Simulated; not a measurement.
# Li2Hf2O: what a guessed cell relaxes into, part 2 of 3

Where does this trial cell of Li2Hf2O go when cell and atoms are let free?

DFT PBE, scalar-relativistic, plane waves, PAW. Earlier steps stand in the parts before.

## 3. Coarse relaxation

Contents of input.yaml:

```yaml
crystal:
  lattice:
    - [3.85353634, 0.0, 0.0]
    - [0.0, 3.85353634, 0.0]
    - [0.0, 0.0, 5.22720858]
  atoms:
    - { symbol: Li, position: [0.5, 0.5, 0.23999999] }
    - { symbol: Li, position: [0.5, 0.5, 0.76000001] }
    - { symbol: Hf, position: [0.0, 0.5, 0.5] }
    - { symbol: Hf, position: [0.5, 0.0, 0.5] }
    - { symbol: O, position: [0.0, 0.0, 0.0] }
basis:
  ecutwfc: 420
kpoints:
  mp_grid: { grid: [4, 4, 4] }
hamiltonian:
  xc: pbe
scf:
  occupations: { method: gaussian, width: 0.1 }
  lower_state_search: "off"
output:
  forces: true
  stress: true
  eigenvalues: true
relax:
  adjacent_minimum: "off"
  f_tol: 0.04
  max_steps: 70
  cell: { stress_tol: 0.4 }
```

Command:

```sh
> dft run input.yaml --threads 1 --pin off --max-ram 2560MiB --backend cpu --events-out ev --progress --plain --runs-dir out
```

Log:

```text
Warning: RAYON_NUM_THREADS=1 ignored (pool sized by the plan → 1); use --threads N
Engine: dft, x86_64-unknown-linux-gnu
Pseudopotentials: kind: paw
Pseudopotential: Li, paw, valence charge 3, recommended cutoff 420 eV (normal), Li.paw
Pseudopotential: Hf, paw, valence charge 26, recommended cutoff 420 eV (normal), Hf.paw
Pseudopotential: O, paw, valence charge 6, recommended cutoff 420 eV (normal), O.paw
Functional definition: PBE
  parameter kappa = 0.804
  parameter beta = 0.06672455060314922
  exchange = pbe_x(kappa = kappa, mu = beta*pi^2/3)
  correlation = pbe_c(beta = beta)
Crystal: 5 atoms, lattice volume = 77.623 Å³
Basis set: ecut = 420 eV, 1513 PW (Γ), exchange–correlation on 54×54×72 points (8 copies of the dense FFT grid, shifted against one another)
Bands: 39, of which v1, the nominal top of the filled ones, is band 32 counted from 1 (31 counted from 0)
Symmetry: 16 space group operations
Space group: P4/mmm (ITA 123), of the structure as read, at distance tolerance 4.3e-5 Å
k-points: 18 of 64
Non-local potential: Li, projectors of the file, l = 0: 3, l = 1: 2, l = 2: 1
Non-local potential: Hf, projectors of the file, l = 0: 3, l = 1: 2, l = 2: 2, l = 3: 3
Non-local potential: O, projectors of the file, l = 0: 2, l = 1: 2, l = 2: 1
PAW form: soft (Blöchl's): semilocal exchange-correlation on the pseudo side does not see the compensation charge
PAW one-centre angular grid: Li, 110 points (default); XC on 64 Gauss nodes
PAW one-centre angular grid: Hf, 590 points (default); XC on 64 Gauss nodes
PAW one-centre angular grid: O, 110 points (default); XC on 64 Gauss nodes
Initial density: superposition of atomic densities (neutral atoms: chi_scale 0, normalization atom), corrected by the library's trained network
Initial wavefunctions: pseudopotential atomic-orbital guess
Functional: x = pbe(κ = 0.804, μ = 0.2195149727645171), c = pbe(β = 0.06672455060314922)
SCF iter   1: F=—  HF=-32410.493052 eV  |F-HF|=—  |Δ(HF+E_count)|=         —  Δρ=1.37e-2  dr2=2.23e-1  ethr=1.77e-3  ⟨swp⟩=5.2  Hψ=2320  notcnv=0  defer=1
preconditioner: auto → LDOS  [metal: Δε(μ)=0.070 eV  Ē_g=15.457 eV  σ=0.100 eV  W_gap=0.37  n_scr=28 (ndim 8)  ℏωp=31.5 eV  f_vac=0.069  D(μ)=4.68/eV (n_scr^D=40)  β→1.0]
SCF iter   2: F=—  HF=-32410.443560 eV  |F-HF|=—  |Δ(HF+E_count)|=   4.95e-2  Δρ=6.98e-3  dr2=4.29e-2  ethr=3.49e-4  ⟨swp⟩=2.8  Hψ=1505  notcnv=0  defer=31
SCF iter   3: F=—  HF=-32410.436662 eV  |F-HF|=—  |Δ(HF+E_count)|=   6.90e-3  Δρ=2.24e-3  dr2=7.03e-3  ethr=6.70e-5  ⟨swp⟩=2.0  Hψ=1287  notcnv=0  defer=31
SCF iter   4: F=—  HF=-32410.434779 eV  |F-HF|=—  |Δ(HF+E_count)|=   1.88e-3  Δρ=1.04e-3  dr2=1.20e-3  ethr=1.10e-5  ⟨swp⟩=2.0  Hψ=1251  notcnv=0  defer=31
SCF iter   5: F=—  HF=-32410.434151 eV  |F-HF|=—  |Δ(HF+E_count)|=   6.28e-4  Δρ=3.54e-4  dr2=2.10e-4  ethr=1.87e-6  ⟨swp⟩=2.0  Hψ=1173  notcnv=0  defer=31
SCF iter   6: F=—  HF=-32410.434141 eV  |F-HF|=—  |Δ(HF+E_count)|=   9.31e-6  Δρ=8.89e-5  dr2=7.16e-6  ethr=3.29e-7  ⟨swp⟩=2.3  Hψ=920  notcnv=0  defer=31
SCF iter   7: F=—  HF=-32410.434085 eV  |F-HF|=—  |Δ(HF+E_count)|=   5.60e-5  Δρ=2.10e-5  dr2=3.72e-7  ethr=1.12e-8  ⟨swp⟩=2.0  Hψ=1131  notcnv=0  defer=31
SCF iter   8: F=-32410.434085 eV  HF=-32410.434085 eV  |F-HF|=3.95e-9  |Δ(HF+E_count)|=   1.18e-7  Δρ=4.85e-6  dr2=1.60e-8  ethr=1.56e-10  ⟨swp⟩=9.2  Hψ=3210  notcnv=0
SCF 1 converged in 8 iterations: F = -32410.434085 eV  dr2 = 1.60e-8
relax step   1: F+E_penalty+E_count = -32410.43408531 eV  Δ(F+E_penalty+E_count) = +0.000e0 eV  max|allowed force component| = 4.428e0 eV/Å  Δτ_max = 0.0000 Å  P = +16.815 GPa  Ω = 77.623 Å³  (8 SCF iters, dr2 threshold 1.00e-7 eV, accepted)
Crystal: 5 atoms, lattice volume = 81.508 Å³
Basis set: ecut = 420 eV, 1609 PW (Γ), exchange–correlation on 54×54×72 points (8 copies of the dense FFT grid, shifted against one another)
Initial density: handed on by an earlier stage of this run
Initial wavefunctions: those handed on with the density
SCF iter   1: F=—  HF=-32412.473976 eV  |F-HF|=—  |Δ(HF+E_count)|=         —  Δρ=3.22e-2  dr2=2.16e0  ethr=3.10e-3  ⟨swp⟩=5.8  Hψ=2312  notcnv=0
preconditioner: auto → LDOS  [metal: Δε(μ)=0.030 eV  Ē_g=15.385 eV  σ=0.100 eV  W_gap=0.17  n_scr=28 (ndim 8)  ℏωp=30.8 eV  f_vac=0.021  D(μ)=4.47/eV (n_scr^D=36)  β→1.0]
SCF iter   2: F=—  HF=-32412.134892 eV  |F-HF|=—  |Δ(HF+E_count)|=   3.39e-1  Δρ=1.30e-2  dr2=1.21e-1  ethr=3.10e-3  ⟨swp⟩=2.0  Hψ=1010  notcnv=0  defer=29
preconditioner: auto → Kerker (q_TF=auto, 2.621 Å⁻¹)  [metal: Δε(μ)=0.035 eV  Ē_g=10.903 eV  σ=0.100 eV  W_gap=0.20  n_scr=28 (ndim 8)  ℏωp=27.3 eV  f_vac=0.009  D(μ)=5.18/eV (n_scr^D=48)  β→0.5]
SCF iter   3: F=—  HF=-32412.123327 eV  |F-HF|=—  |Δ(HF+E_count)|=   1.16e-2  Δρ=6.30e-3  dr2=2.83e-2  ethr=1.90e-4  ⟨swp⟩=2.0  Hψ=1263  notcnv=0  defer=29
SCF iter   4: F=—  HF=-32412.121907 eV  |F-HF|=—  |Δ(HF+E_count)|=   1.42e-3  Δρ=1.57e-3  dr2=5.14e-3  ethr=4.41e-5  ⟨swp⟩=2.0  Hψ=1068  notcnv=0  defer=29
SCF iter   5: F=—  HF=-32412.121609 eV  |F-HF|=—  |Δ(HF+E_count)|=   2.98e-4  Δρ=1.06e-3  dr2=6.71e-4  ethr=8.03e-6  ⟨swp⟩=2.0  Hψ=1280  notcnv=0  defer=28
SCF iter   6: F=—  HF=-32412.120709 eV  |F-HF|=—  |Δ(HF+E_count)|=   9.00e-4  Δρ=3.28e-4  dr2=7.07e-5  ethr=1.05e-6  ⟨swp⟩=2.3  Hψ=1270  notcnv=0  defer=28
SCF iter   7: F=—  HF=-32412.120671 eV  |F-HF|=—  |Δ(HF+E_count)|=   3.78e-5  Δρ=7.41e-5  dr2=6.53e-6  ethr=1.10e-7  ⟨swp⟩=2.1  Hψ=1088  notcnv=0  defer=28
SCF iter   8: F=—  HF=-32412.120673 eV  |F-HF|=—  |Δ(HF+E_count)|=   1.70e-6  Δρ=3.17e-5  dr2=1.21e-6  ethr=1.02e-8  ⟨swp⟩=2.0  Hψ=1215  notcnv=0  defer=28
SCF iter   9: F=-32412.120673 eV  HF=-32412.120673 eV  |F-HF|=5.31e-9  |Δ(HF+E_count)|=   2.81e-7  Δρ=8.11e-6  dr2=7.66e-8  ethr=7.81e-10  ⟨swp⟩=9.7  Hψ=3220  notcnv=0
SCF 2 converged in 9 iterations: F = -32412.120673 eV  dr2 = 7.66e-8
relax step   2: F+E_penalty+E_count = -32412.12067317 eV  Δ(F+E_penalty+E_count) = -1.687e0 eV  max|allowed force component| = 2.627e0 eV/Å  Δτ_max = 0.1949 Å  P = +8.547 GPa  Ω = 81.508 Å³  energy of the carried Pulay correction = -4.474e-3 eV  (9 SCF iters, dr2 threshold 5.00e-7 eV, accepted)
Crystal: 5 atoms, lattice volume = 84.958 Å³
Basis set: ecut = 420 eV, 1675 PW (Γ), exchange–correlation on 54×54×72 points (8 copies of the dense FFT grid, shifted against one another)
iter 1 solved again at ethr=2.64e-3 eV; its pass at ethr=3.10e-3 eV (dr2=1.69e0 eV) is discarded
SCF iter   1: F=—  HF=-32413.276014 eV  |F-HF|=—  |Δ(HF+E_count)|=         —  Δρ=2.90e-2  dr2=1.69e0  ethr=2.64e-3  ⟨swp⟩=1.0  Hψ=3240  notcnv=0
preconditioner: auto → Kerker (q_TF=auto, 2.602 Å⁻¹)  [metal: Δε(μ)=0.034 eV  Ē_g=10.867 eV  σ=0.100 eV  W_gap=0.19  n_scr=28 (ndim 8)  ℏωp=26.7 eV  f_vac=0.000  D(μ)=3.62/eV (n_scr^D=28)]
SCF iter   2: F=—  HF=-32413.140273 eV  |F-HF|=—  |Δ(HF+E_count)|=   1.36e-1  Δρ=1.52e-2  dr2=6.70e-1  ethr=2.64e-3  ⟨swp⟩=1.9  Hψ=731  notcnv=0
SCF iter   3: F=—  HF=-32413.032587 eV  |F-HF|=—  |Δ(HF+E_count)|=   1.08e-1  Δρ=3.63e-3  dr2=4.18e-2  ethr=1.05e-3  ⟨swp⟩=2.0  Hψ=923  notcnv=0  defer=29
SCF iter   4: F=—  HF=-32413.022336 eV  |F-HF|=—  |Δ(HF+E_count)|=   1.03e-2  Δρ=1.27e-3  dr2=3.51e-3  ethr=6.53e-5  ⟨swp⟩=2.0  Hψ=1076  notcnv=0  defer=30
SCF iter   5: F=—  HF=-32413.021663 eV  |F-HF|=—  |Δ(HF+E_count)|=   6.73e-4  Δρ=1.08e-3  dr2=1.15e-3  ethr=5.49e-6  ⟨swp⟩=2.0  Hψ=1251  notcnv=0  defer=30
SCF iter   6: F=—  HF=-32413.020876 eV  |F-HF|=—  |Δ(HF+E_count)|=   7.86e-4  Δρ=4.42e-4  dr2=2.57e-4  ethr=1.80e-6  ⟨swp⟩=2.0  Hψ=1174  notcnv=0  defer=30
SCF iter   7: F=—  HF=-32413.020693 eV  |F-HF|=—  |Δ(HF+E_count)|=   1.83e-4  Δρ=1.23e-4  dr2=2.44e-5  ethr=4.02e-7  ⟨swp⟩=2.0  Hψ=1263  notcnv=0  defer=30
SCF iter   8: F=—  HF=-32413.020689 eV  |F-HF|=—  |Δ(HF+E_count)|=   4.08e-6  Δρ=4.34e-5  dr2=2.81e-6  ethr=3.81e-8  ⟨swp⟩=2.0  Hψ=1227  notcnv=0  defer=30
SCF iter   9: F=-32413.020689 eV  HF=-32413.020689 eV  |F-HF|=2.13e-7  |Δ(HF+E_count)|=   6.50e-7  Δρ=1.79e-5  dr2=3.76e-7  ethr=7.81e-10  ⟨swp⟩=10.1  Hψ=3315  notcnv=0
SCF 3 converged in 9 iterations: F = -32413.020689 eV  dr2 = 3.76e-7
relax step   3: F+E_penalty+E_count = -32413.02068921 eV  Δ(F+E_penalty+E_count) = -9.000e-1 eV  max|allowed force component| = 4.664e-1 eV/Å  Δτ_max = 0.1997 Å  P = +3.387 GPa  Ω = 84.958 Å³  energy of the carried Pulay correction = -8.268e-3 eV  (9 SCF iters, dr2 threshold 5.00e-7 eV, accepted)
[... from here on, the SCF cycles and remarks between the steps are left out ...]
relax step   4: F+E_penalty+E_count = -32413.30348783 eV  Δ(F+E_penalty+E_count) = -2.828e-1 eV  max|allowed force component| = 1.930e-1 eV/Å  Δτ_max = 0.0554 Å  P = +1.581 GPa  Ω = 87.689 Å³  energy of the carried Pulay correction = -1.116e-2 eV  (9 SCF iters, dr2 threshold 5.00e-7 eV, accepted)
relax step   5: F+E_penalty+E_count = -32413.52598239 eV  Δ(F+E_penalty+E_count) = -2.225e-1 eV  max|allowed force component| = 6.600e-2 eV/Å  Δτ_max = 0.0004 Å  P = +0.922 GPa  Ω = 89.846 Å³  energy of the carried Pulay correction = -1.338e-2 eV  (9 SCF iters, dr2 threshold 5.00e-7 eV, accepted)
relax step   6: F+E_penalty+E_count = -32413.69164674 eV  Δ(F+E_penalty+E_count) = -1.657e-1 eV  max|allowed force component| = 4.319e-2 eV/Å  Δτ_max = 0.0085 Å  P = +0.934 GPa  Ω = 91.030 Å³  energy of the carried Pulay correction = -1.457e-2 eV  (7 SCF iters, dr2 threshold 5.00e-7 eV, accepted)
relax step   7: F+E_penalty+E_count = -32413.76343252 eV  Δ(F+E_penalty+E_count) = -7.179e-2 eV  max|allowed force component| = 1.952e-2 eV/Å  Δτ_max = 0.0026 Å  P = -0.442 GPa  Ω = 93.812 Å³  energy of the carried Pulay correction = -1.731e-2 eV  (8 SCF iters, dr2 threshold 5.00e-7 eV, accepted)
relax step   8: F+E_penalty+E_count = -32413.76846424 eV  Δ(F+E_penalty+E_count) = -5.032e-3 eV  max|allowed force component| = 7.407e-2 eV/Å  Δτ_max = 0.0102 Å  P = +0.417 GPa  Ω = 92.956 Å³  energy of the carried Pulay correction = -1.648e-2 eV  (7 SCF iters, dr2 threshold 5.00e-7 eV, accepted)
relax step   9: F+E_penalty+E_count = -32413.77019933 eV  Δ(F+E_penalty+E_count) = -1.735e-3 eV  max|allowed force component| = 3.276e-2 eV/Å  Δτ_max = 0.0103 Å  P = +0.044 GPa  Ω = 93.456 Å³  energy of the carried Pulay correction = -1.696e-2 eV  (5 SCF iters, dr2 threshold 5.00e-7 eV, accepted)
relax step  10: F+E_penalty+E_count = -32413.95772384 eV  Δ(F+E_penalty+E_count) = -1.875e-1 eV  max|allowed force component| = 3.807e-2 eV/Å  Δτ_max = 0.0000 Å  P = +2.142 GPa  Ω = 93.456 Å³  stress off target by 5.00e0 GPa  SCF on the basis re-selected at this cell (its energy is not comparable with the rows above)  (8 SCF iters)
relax step  11: F+E_penalty+E_count = -32414.04351631 eV  Δ(F+E_penalty+E_count) = -8.579e-2 eV  max|allowed force component| = 5.902e-2 eV/Å  Δτ_max = 0.0093 Å  P = +0.894 GPa  Ω = 97.249 Å³  energy of the carried Pulay correction = -3.726e-3 eV  (8 SCF iters, dr2 threshold 5.00e-7 eV, accepted)
relax step  12: F+E_penalty+E_count = -32414.08728558 eV  Δ(F+E_penalty+E_count) = -4.377e-2 eV  max|allowed force component| = 9.171e-2 eV/Å  Δτ_max = 0.0087 Å  P = +0.414 GPa  Ω = 100.491 Å³  energy of the carried Pulay correction = -7.833e-3 eV  (9 SCF iters, dr2 threshold 5.00e-7 eV, accepted)
relax step  13: F+E_penalty+E_count = -32414.09539712 eV  Δ(F+E_penalty+E_count) = -8.112e-3 eV  max|allowed force component| = 5.016e-3 eV/Å  Δτ_max = 0.0127 Å  P = -0.102 GPa  Ω = 103.018 Å³  energy of the carried Pulay correction = -1.185e-2 eV  (9 SCF iters, dr2 threshold 5.00e-7 eV, accepted)
relax step  14: F+E_penalty+E_count = -32414.11604460 eV  Δ(F+E_penalty+E_count) = -2.065e-2 eV  max|allowed force component| = 3.866e-3 eV/Å  Δτ_max = 0.0000 Å  P = +0.001 GPa  Ω = 103.018 Å³  stress off target by 4.37e-1 GPa  SCF on the basis re-selected at this cell (its energy is not comparable with the rows above)  (6 SCF iters)
relax step  15: F+E_penalty+E_count = -32414.11757802 eV  Δ(F+E_penalty+E_count) = -1.533e-3 eV  max|allowed force component| = 1.423e-2 eV/Å  Δτ_max = 0.0013 Å  P = +0.141 GPa  Ω = 103.587 Å³  energy of the carried Pulay correction = -3.113e-4 eV  (6 SCF iters, dr2 threshold 4.76e-7 eV, accepted)
iter 1 solved again at ethr=6.98e-8 eV; its pass at ethr=3.10e-3 eV (dr2=4.47e-5 eV) is discarded
SCF iter   1: F=—  HF=-32414.117934 eV  |F-HF|=—  |Δ(HF+E_count)|=         —  Δρ=5.51e-5  dr2=8.84e-7  ethr=6.98e-8  ⟨swp⟩=3.3  Hψ=4364  notcnv=0
preconditioner: auto → LDOS  [metal: Δε(μ)=0.085 eV  Ē_g=10.973 eV  σ=0.100 eV  W_gap=0.43  n_scr=36 (ndim 8)  ℏωp=24.2 eV  f_vac=0.066  D(μ)=3.96/eV (n_scr^D=38)  β→1.0]
SCF iter   2: F=—  HF=-32414.117965 eV  |F-HF|=—  |Δ(HF+E_count)|=   3.04e-5  Δρ=2.21e-5  dr2=5.36e-7  ethr=1.38e-9  ⟨swp⟩=2.6  Hψ=1338  notcnv=0
SCF iter   3: F=—  HF=-32414.117964 eV  |F-HF|=—  |Δ(HF+E_count)|=   2.75e-7  Δρ=6.45e-6  dr2=6.07e-8  ethr=8.38e-10  ⟨swp⟩=2.1  Hψ=1262  notcnv=0
SCF iter   4: F=—  HF=-32414.117965 eV  |F-HF|=—  |Δ(HF+E_count)|=   1.40e-7  Δρ=2.85e-6  dr2=1.17e-8  ethr=9.49e-11  ⟨swp⟩=2.0  Hψ=1279  notcnv=0
SCF iter   5: F=-32414.117965 eV  HF=-32414.117965 eV  |F-HF|=1.00e-8  |Δ(HF+E_count)|=   9.94e-9  Δρ=1.43e-6  dr2=2.92e-9  ethr=5.00e-12  ⟨swp⟩=5.4  Hψ=2907  notcnv=0
SCF 16 converged in 5 iterations: F = -32414.117965 eV  dr2 = 2.92e-9
relax step  16: F+E_penalty+E_count = -32414.11796461 eV  Δ(F+E_penalty+E_count) = -3.866e-4 eV  max|allowed force component| = 1.427e-2 eV/Å  Δτ_max = 0.0000 Å  P = +0.140 GPa  Ω = 103.587 Å³  stress off target by 1.66e-1 GPa  SCF on the basis re-selected at this cell (its energy is not comparable with the rows above)  (5 SCF iters)
basis re-selected at this cell: Δ(F+E_penalty+E_count) = -3.866e-4 eV, ΔP = -0.002 GPa vs the last step (what re-selecting the basis moved, of the pressure what is left beyond the Pulay correction that the steps carried, after the strain that the cell walked since its last selection, with what the two solves' SCF thresholds leave and, on support functions, any second-order correction that the steps lacked; it is no measure of the basis error at this ecutwfc). This SCF's stress stands 1.66e-1 GPa from its target on what of the cell is left free (relax.cell.stress_tol is 4.00e-1 GPa) and its largest allowed force component is 1.43e-2 eV/Å (relax.f_tol is 4.00e-2 eV/Å): within both
SCF converged after 5 iterations
Free energy (F): -32414.117965 eV
Harris-Foulkes:  -32414.117965 eV  (|F-HF|=1.00e-8)
Internal energy: -32414.098156 eV  (E = F + TS)
E sigma→0 (E₀):  -32414.108060 eV
Entropy (-TS):   -0.019808 eV (-3.962 meV/atom)
Fermi energy:    8.064948 eV
--- Per-component energies (eV) ---
  E_band       = -649.607517
  E_kinetic    = 1069.276685
  E_local      = -19075.216007  (includes V_loc(G=0)·N_el)
  E_nonlocal   = -2506.065517
  E_hartree    = 8868.617896
  E_xc         = -694.784494
  E_vxc        = -653.087339  (∫ρ·V_xc dr)
  E_paw        = -14056.698384  (= ΣΔE_a)
  E_vpaw       = 2778.240170  (= ΣTr[D̂ρ^β])
  E_aug_tail   = 0.002282  (compensation charges beyond the density's cutoff)
  E_ewald      = -6019.230616
  E_smearing   = -0.019808  (= −TS)
  E_closure    = -0.000000  (closes the sum)
  Σ components = -32414.117965   (vs F -32414.117965, Δ=0.00e0)
--- Forces (eV/Å), atoms counted from 1 ---
  atom   1  Li     0.00000000     0.00000000    -0.01427119
  atom   2  Li    -0.00000000     0.00000000     0.01427119
  atom   3  Hf    -0.00000000    -0.00000000     0.00000000
  atom   4  Hf     0.00000000     0.00000000    -0.00000000
  atom   5  O     -0.00000000     0.00000000    -0.00000000
  max |Σ_I F_I| component: 5.21e-29 eV/Å
--- Stress (GPa, compression-positive) ---
        0.165806       0.000000       0.000000
        0.000000       0.165806       0.000000
        0.000000       0.000000       0.087605
  P = ⅓ Tr σ = 0.1397 GPa (1.397 kbar)
--- Band table (eV; the first three rows and the last of 18) ---
  k-point 0: bands = ["-53.6303", "-53.2901", "-38.1450", "-38.0681", "-22.9913", "-22.9913", "-22.4949", "-22.0200", "-21.3311", "-21.3311", "-7.0831", "-3.5264", "-3.5196", "-3.5196", "-3.5110", "-3.4747", "-3.4603", "-3.4603", "-3.4258", "-3.3977", "-3.3977", "-3.3910", "-3.3699", "-3.3699", "-3.3546", "2.6679", "4.6430", "6.3423", "6.3826", "7.2506", "7.6645", "7.6645", "8.4294", "8.4294", "9.1129", "11.3055", "11.7766", "13.7971", "13.7971"]
  k-point 1: bands = ["-53.6303", "-53.2901", "-38.1451", "-38.0681", "-22.9913", "-22.9913", "-22.4949", "-22.0200", "-21.3311", "-21.3311", "-7.0827", "-3.5264", "-3.5196", "-3.5196", "-3.5110", "-3.4747", "-3.4603", "-3.4603", "-3.4258", "-3.3977", "-3.3977", "-3.3910", "-3.3699", "-3.3699", "-3.3546", "2.6457", "4.6410", "6.3423", "6.4201", "7.4256", "7.6294", "7.6294", "8.4783", "8.4783", "8.8176", "11.4181", "11.8033", "13.7932", "13.7932"]
  k-point 2: bands = ["-53.6303", "-53.2901", "-38.1451", "-38.0681", "-22.9912", "-22.9912", "-22.4949", "-22.0200", "-21.3311", "-21.3311", "-7.0823", "-3.5264", "-3.5196", "-3.5196", "-3.5110", "-3.4747", "-3.4603", "-3.4603", "-3.4258", "-3.3977", "-3.3977", "-3.3910", "-3.3699", "-3.3699", "-3.3546", "2.6239", "4.6392", "6.3423", "6.4508", "7.5977", "7.5977", "7.7230", "8.4199", "8.5237", "8.5237", "11.5164", "11.8310", "13.7897", "13.7897"]
  k-point 17: bands = ["-53.4576", "-53.4576", "-38.1442", "-38.0674", "-23.2973", "-23.2663", "-22.2464", "-22.2464", "-21.1617", "-21.1257", "-6.9619", "-3.5554", "-3.5541", "-3.5160", "-3.5124", "-3.5124", "-3.4976", "-3.4264", "-3.4264", "-3.4210", "-3.4022", "-3.3898", "-3.3898", "-3.3062", "-3.3051", "6.1090", "6.4153", "6.4153", "6.6580", "6.7347", "6.7347", "7.3061", "9.4148", "9.4148", "9.6603", "10.8340", "12.0913", "12.0913", "12.4981"]
--- Relaxed structure (13 steps of the walk, 13 accepted, 3 SCFs on fresh bases) ---
  F+E_penalty+E_count = -32414.11796461 eV   max|allowed force component| = 1.427e-2 eV/Å   (the final SCF, on the basis selected at the relaxed cell)
  cell:  # Å, volume = 103.5871 Å³
    - [3.75725199748799, -6.959270005912003e-34, 0.0]
    - [-1.3918540011824006e-33, 3.75725199748799, 0.0]
    - [0.0, 0.0, 7.337783571274407]
  atoms:
    - { symbol: Li, position: [0.49999999999999994, 0.49999999999999994, 0.14890306036003098] }
    - { symbol: Li, position: [0.49999999999999994, 0.49999999999999994, 0.8510969396399688] }
    - { symbol: Hf, position: [8.052940418183229e-34, 0.49999999999999994, 0.5] }
    - { symbol: Hf, position: [0.49999999999999994, 2.1050408509069463e-35, 0.5] }
    - { symbol: O, position: [-4.602684266263127e-34, 7.156553210491203e-35, 2.654913726020563e-19] }
```

Run time: 2.7 min. Hardware: 1 thread of Intel Xeon at 2.50GHz (Skylake/Cascade Lake), shared host; peak memory 0.43 GiB.

The steps of the relaxation:

| step | E - E(step 1) (eV/cell) | largest force component (eV/Å) | pressure (GPa) | volume (Å³) |
| --- | --- | --- | --- | --- |
| 1 | 0.0000 | 4.4284 | 16.81 | 77.62 |
| 2 | -1.6866 | 2.6269 | 8.55 | 81.51 |
| 3 | -2.5866 | 0.4664 | 3.39 | 84.96 |
| 4 | -2.8694 | 0.1930 | 1.58 | 87.69 |
| 5 | -3.0919 | 0.0660 | 0.92 | 89.85 |
| 6 | -3.2576 | 0.0432 | 0.93 | 91.03 |
| 7 | -3.3293 | 0.0195 | -0.44 | 93.81 |
| 8 | -3.3344 | 0.0741 | 0.42 | 92.96 |
| 9 | -3.3361 | 0.0328 | 0.04 | 93.46 |
| 10 | -3.5236 | 0.0381 | 2.14 | 93.46 |
| 11 | -3.6094 | 0.0590 | 0.89 | 97.25 |
| 12 | -3.6532 | 0.0917 | 0.41 | 100.49 |
| 13 | -3.6613 | 0.0050 | -0.10 | 103.02 |
| 14 | -3.6820 | 0.0039 | 0.00 | 103.02 |
| 15 | -3.6835 | 0.0142 | 0.14 | 103.59 |
| 16 | -3.6839 | 0.0143 | 0.14 | 103.59 |

Step 1 is the start. Steps 10, 14, 16 each repeat the geometry before them on a plane-wave basis chosen anew, so the energy can jump there without any move.

|  | before | after | change |
| --- | --- | --- | --- |
| a (Å) | 3.854 | 3.757 | -2.5 % |
| b (Å) | 3.854 | 3.757 | -2.5 % |
| c (Å) | 5.227 | 7.338 | +40.4 % |
| volume (Å³/atom) | 15.52 | 20.72 | +33.4 % |
| shortest distance (Å) | 2.358 | 2.185 | -7.3 % |
| space group (0.01 Å) | P4/mmm | P4/mmm | same |

The run keeps the 16 symmetry operations of the start, so it could not have lowered the symmetry.

[end of part 2 of 3]
